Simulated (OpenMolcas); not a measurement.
# Tm²⁺ among point charges: CASSCF and CASPT2 levels and susceptibility

How does a field of 6 point charges split the states of Tm²⁺, and what χT follows?

Program: OpenMolcas 26.06. Level of theory: state-averaged CASSCF and CASPT2, spin-orbit coupling by RASSI with atomic mean-field integrals. These are calculated values, not measurements, unless marked.

## (1) The atom as given

```
Species                           : Tm²⁺ (thulium, Z = 69, 67 electrons)
Basis                             : ANO-RCC-VDZP [7s6p4d2f1g], 68 functions
Scalar Hamiltonian                : DKH2, point nucleus
Inactive shells                   : 1s 2s 2p 3s 3p 3d 4s 4p 4d 5s 5p
Active space                      : 13 electrons in 7 orbitals (4f)
Some configurations of this space : 4f¹³
Orbitals                          : optimised for the highest spin of each parity, averaged over all roots
```

Outer shells as boxes (Hund's rule):

4f13
```
4f [↑↓][↑↓][↑↓][↑↓][↑↓][↑↓][↑ ]
```

The ion sits among 6 point charges of -1 e arranged as an octahedron (Oh), 2.82 Å from the ion.

The work runs as a chain of OpenMolcas steps in one folder; each step below is one input file. Labels, J, g values, rates, χT and fits are worked out afterwards by a script from the matrices that RASSI stores. The input lists half of the charges; inversion (Group=XYZ) makes the rest.

## (2) GATEWAY and SEWARD: basis and integrals

a.inp reads:

```
&GATEWAY
Coord
1

Tm 0.0 0.0 0.0
Basis=ANO-RCC-VDZP
Group=XYZ
NoMove
AngMom=0.0 0.0 0.0
AMFI
XField
3 Angstrom 0
2.820000 0.000000 0.000000 -1.000000
0.000000 2.820000 0.000000 -1.000000
0.000000 0.000000 2.820000 -1.000000
&SEWARD
```

Launch:

```bash
OMP_NUM_THREADS=1 MOLCAS_MEM=2252 MOLCAS_PROJECT=a pymolcas a.inp > a.log
```

What it wrote:

```text
Basis set label: TM.ANO-RCC...7S6P4D2F1G.

      Electronic valence basis set:
      ------------------
      Associated Effective Charge  69.000000 au
      Associated Actual Charge     69.000000 au
      Nuclear Model: Point charge

      Shell  nPrim  nBasis  Cartesian Spherical Contaminant
         s      25       7        X
         p      22       6        X
         d      15       4                 X
         f      11       2                 X
         g       4       1                 X
                  Relativistic Douglas-Kroll-Hess integrals:
                    - DKH order of Hamiltonian: 2
                    - DKH order of Properties : 0
                  Atomic mean-field integrals
```

## (3) Reference wave functions, doublets of odd parity, 7 roots

a.inp reads:

```
&RASSCF
FileOrb=start.orb
Symmetry=2
Spin=2
nActEl=13 0 0
Inactive=15 12
Ras2=0 7
CIRoot=7 7 1
SDav=7
CIMx=300
Iter=120 100
PrWF=0.3
OrbListing=Nothing
MaxOrb=0
>>> COPY $Project.JobIph JOB001
```

Launch:

```bash
OMP_NUM_THREADS=1 MOLCAS_MEM=2252 MOLCAS_PROJECT=a pymolcas a.inp > a.log
```

start.orb holds the contracted functions of the basis, ordered by shell, or the orbitals of the step before.

What it wrote, shortened:

```text
[...]
      Number of active orbitals                  7
[...]
      Spin quantum number                      0.5
[...]
      Active orbitals                            0   7
[...]
      Number of CSFs                             7
      Number of root(s) required                 7
[...]
      Convergence after 10 iterations
[...]
      Natural orbitals and occupation numbers for root  1
      sym 2:   2.000000   2.000000   2.000000   2.000000   2.000000   2.000000   1.000000
      Natural orbitals and occupation numbers for root  2
      sym 2:   2.000000   2.000000   1.000000   2.000000   2.000000   2.000000   2.000000
      Natural orbitals and occupation numbers for root  3
      sym 2:   2.000000   2.000000   2.000000   1.000000   2.000000   2.000000   2.000000
::    RASSCF root number  1 Total energy: -13556.35022986
::    RASSCF root number  2 Total energy: -13556.35022986
::    RASSCF root number  3 Total energy: -13556.35022986
::    RASSCF root number  4 Total energy: -13556.34984464
::    RASSCF root number  5 Total energy: -13556.34984464
::    RASSCF root number  6 Total energy: -13556.34984464
::    RASSCF root number  7 Total energy: -13556.34946013
```

## (4) RASSI: spin-orbit coupling between the states

a.inp reads:

```
&RASSI
NrOfJobIphs=1 7
1 2 3 4 5 6 7
IphNames
JOB001
EJob
SpinOrbit
DIPRint=1.0
SOCoupling=1000.0
Subsets=2
Property=9
'ANGMOM' 1 'ANGMOM' 2 'ANGMOM' 3 'MLTPL  1' 1 'MLTPL  1' 2 'MLTPL  1' 3
'AMFI' 1 'AMFI' 2 'AMFI' 3
SOProperty=3
'ANGMOM' 1 'ANGMOM' 2 'ANGMOM' 3
```

Launch:

```bash
OMP_NUM_THREADS=1 MOLCAS_MEM=2252 MOLCAS_PROJECT=a pymolcas a.inp > a.log
```

What it wrote, shortened:

```text
SPIN-FREE ENERGIES:
  (Shifted by EMIN (a.u.) =     -13556.3502298580)
 SF State       Relative EMIN(au)   Rel lowest level(eV)    D:o, cm**(-1)      L_eff
     1             0.0000000000        0.0000000000              0.0000         3.0
     2             0.0000000000        0.0000000000              0.0000         3.0
     3             0.0000000000        0.0000000000              0.0000         3.0
     4             0.0003852170        0.0104822898             84.5454         3.0
     5             0.0003852170        0.0104822898             84.5454         3.0
     6             0.0003852170        0.0104822898             84.5454         3.0
     7             0.0007697289        0.0209453892            168.9360         3.0
     Dipole printing threshold changed to   1.00000000E+00
Eigenvalues of complex Hamiltonian:
   -----------------------------------
  (Shifted by EMIN (a.u.) =     -13556.3502298580)
 SO State       Relative EMIN(au)   Rel lowest level(eV)    D:o, cm**(-1)     J-value
     1            -0.0172674874        0.0000000000              0.0000         2.8
     2            -0.0172674874        0.0000000000              0.0000         2.8
     3            -0.0170129406        0.0069265709             55.8666         2.9
     4            -0.0170129406        0.0069265704             55.8666         2.6
     5            -0.0170129406        0.0069265709             55.8666         2.9
     6            -0.0170129406        0.0069265704             55.8666         2.6
     7            -0.0166431052        0.0169903055            137.0361         2.8
     8            -0.0166431052        0.0169903055            137.0361         2.8
     9             0.0231561406        1.0999829549           8871.9609         2.2
    10             0.0231561406        1.0999829549           8871.9609         2.2
    11             0.0231561406        1.0999829544           8871.9608         1.7
[...]
```

Time for these steps: 2.2 s (1 thread of Arm Neoverse V1, shared host).

States without spin-orbit coupling:

```csv
state,degeneracy,E (cm-1),free-ion L (%)
2T1,3,0,F (100)
2T2,3,85,F (100)
2A2,1,169,F (100)
```

With spin-orbit coupling:

| E (cm-1) | Degeneracy | Label | 2S+1 | J | abs mJ (%) | g |
| --- | --- | --- | --- | --- | --- | --- |
| 0.0 | 2 | Γ6 | 2 | 3.50 | 1/2 (58) | 2.67 2.67 2.67 |
| 55.9 | 4 | Γ8 | 2 | 3.50 | 3/2 (37) |  |
| 137.0 | 2 | Γ7 | 2 | 3.50 | 5/2 (75) | 3.42 3.42 3.42 |
| 8872 | 4 | Γ8 | 2 | 2.50 | 1/2 (50) |  |
| 8958 | 2 | Γ7 | 2 | 2.50 | 3/2 (83) | 1.42 1.42 1.42 |

Principal g values are given for doublets only; a zero marks a field direction without first-order Zeeman splitting.

Powder χT (cm³ K/mol): 0.76 at 2 K, 0.90 at 5 K, 1.14 at 10 K, 1.58 at 20 K, 2.23 at 50 K, 2.46 at 100 K, 2.52 at 150 K, 2.55 at 200 K, 2.56 at 250 K, 2.56 at 300 K.

Stevens parameters of the J = 7/2 multiplet, 137 cm⁻¹ wide (cm⁻¹): B40 = -7.081e-02, B44 = -3.540e-01, B60 = 1.077e-04, B64 = -2.261e-03.

Orbitals of the lowest block (energies include the constant potential of the surroundings):

```csv
shell,space,energy (hartree),mean occupation,⟨r²⟩ (bohr²)
1s,inactive,-2189.4555,2.000,0.000516
2s,inactive,-373.8616,2.000,0.00843
2p,inactive,-330.8926,6.000,0.00688
3s,inactive,-85.5889,2.000,0.0555
3p,inactive,-72.2391,6.000,0.0558
3d,inactive,-55.2527,10.000,0.0468
4s,inactive,-17.3586,2.000,0.281
4p,inactive,-12.8612,6.000,0.318
4d,inactive,-6.6773,10.000,0.383
4f,RAS2,,13.000,0.780
5s,inactive,-1.7593,2.000,1.79
5p,inactive,-0.6188,6.000,2.50
```

## (5) CASPT2: IPEA 0.25, imaginary shift 0.1 (closed shells correlated: 5s 5p)

a.inp reads:

```
>>> COPY JOB001 $Project.JobIph
&CASPT2
Multistate=7 1 2 3 4 5 6 7
NoMult
Frozen=14 9
IPEA=0.25
Imaginary=0.1
MaxIter=60
WThr=0.0 0.3 0.05
PrWF=0.5
NoMix
```

Launch:

```bash
OMP_NUM_THREADS=1 MOLCAS_MEM=2252 MOLCAS_PROJECT=a pymolcas a.inp > a.log
```

What it wrote:

```text
Orbital specifications:
      -----------------------

      Symmetry species                           1   2
                                                ag  au
      Frozen orbitals                           14   9
      Inactive orbitals                          1   3
      Active orbitals                            0   7
      Secondary orbitals                        21  13
      Deleted orbitals                           0   0
      Number of basis functions                 36  32
Type of calculation                        SS-CASPT2
      Fock operator                              state-specific
      IPEA shift                                 0.25
      Real shift                                 0.00
      Imaginary shift                            0.10
      The input orbitals will be transformed to quasi-canonical
Reference energy:      -13556.3502298580
      E2 (Non-variational):      -1.0160222506
      Shift correction:          -0.0003261933
      E2 (Variational):          -1.0163484439
      Total energy:          -13557.3665783019
      Residual norm:              0.0000000392
      Reference weight:           0.86295
      Contributions to the CASPT2 correlation energy
      Active & Virtual Only:         -0.5625785210
      One Inactive Excited:          -0.3086469208
      Two Inactive Excited:          -0.1447968089
Reference energy:      -13556.3502298579
      E2 (Non-variational):      -1.0160036144
      Shift correction:          -0.0003259746
      E2 (Variational):          -1.0163295890
      Total energy:          -13557.3665594469
      Residual norm:              0.0000000377
      Reference weight:           0.86296
      Contributions to the CASPT2 correlation energy
      Active & Virtual Only:         -0.5625711050
      One Inactive Excited:          -0.3086346712
      Two Inactive Excited:          -0.1447978382
::    CASPT2 Root  1     Total energy: -13557.36657830
::    CASPT2 Root  2     Total energy: -13557.36655945
::    CASPT2 Root  3     Total energy: -13557.36658210
::    CASPT2 Root  4     Total energy: -13557.36610068
::    CASPT2 Root  5     Total energy: -13557.36595299
::    CASPT2 Root  6     Total energy: -13557.36612287
::    CASPT2 Root  7     Total energy: -13557.36526755
```

This run: 1.5 s of run time, 1 thread of Arm Neoverse V1, shared host.

SS-CASPT2: lowest energy less the reference's lowest, -1.0163 hartree; reference weights 0.863.

Spin-free states, with their symmetry labels:

```csv
state,degeneracy,E (cm-1),free-ion L (%)
2T1,3,0,F (100)
2T2,3,113,F (100)
2A2,1,287,F (100)
```

With spin-orbit coupling:

```csv
E (cm-1),Degeneracy,Label,2S+1,J,abs mJ (%),g
0,2,Γ6,2,3.50,1/2 (58),2.67 2.67 2.67
74,4,Γ8,2,3.50,3/2 (37),
220,2,Γ7,2,3.50,5/2 (75),3.42 3.42 3.42
8880,4,Γ8,2,2.50,1/2 (50),
9030,2,Γ7,2,2.50,3/2 (83),1.41 1.41 1.41
```

Powder χT (cm³ K/mol): 0.74 at 2 K, 0.85 at 5 K, 1.03 at 10 K, 1.38 at 20 K, 2.05 at 50 K, 2.37 at 100 K, 2.47 at 150 K, 2.51 at 200 K, 2.53 at 250 K, 2.54 at 300 K.

## (6) The methods side by side

A. CASSCF
B. SS-CASPT2, IPEA 0.25, imaginary shift 0.1 (closed shells correlated: 5s 5p)

```csv
method,ground state,first state of that spin (cm-1),first gap with spin-orbit (cm-1),χT at 300 K
A,2T1,2T2 84.55,55.9,2.56
B,2T1,2T2 112.9,74.0,2.54
```

## (7) Summary of results

```
                                            quantity                                                                        value
                                              method  SS-CASPT2, IPEA 0.25, imaginary shift 0.1 (closed shells correlated: 5s 5p)
                              spin-free ground state                                              2T1, 3-fold in its orbital part
first state of the same spin within the active space                                                              2T2 at 113 cm⁻¹
                                        lowest level                                              2-fold Γ6, g = 2.67, 2.67, 2.67
                                          next level                                                                    74.0 cm⁻¹
                                         χT at 300 K                                                               2.54 cm³ K/mol
                           effective moment at 300 K                                                                      4.51 μB
```

Cost by method:

```csv
method,time of its own steps,time with the reference
A. CASSCF,2.2 s,2.2 s
"B. SS-CASPT2, IPEA 0.25, imaginary shift 0.1, +5s 5p",1.5 s,3.7 s
```

Times are of one thread on a shared host.

What this shows: The spin-free ground state (2T1) comes to 100 % from free-ion F terms and keeps the highest spin of the shell. CASPT2 does not keep the components of a term degenerate, and the means are used. This is an electrostatic model: the charges have no orbitals.
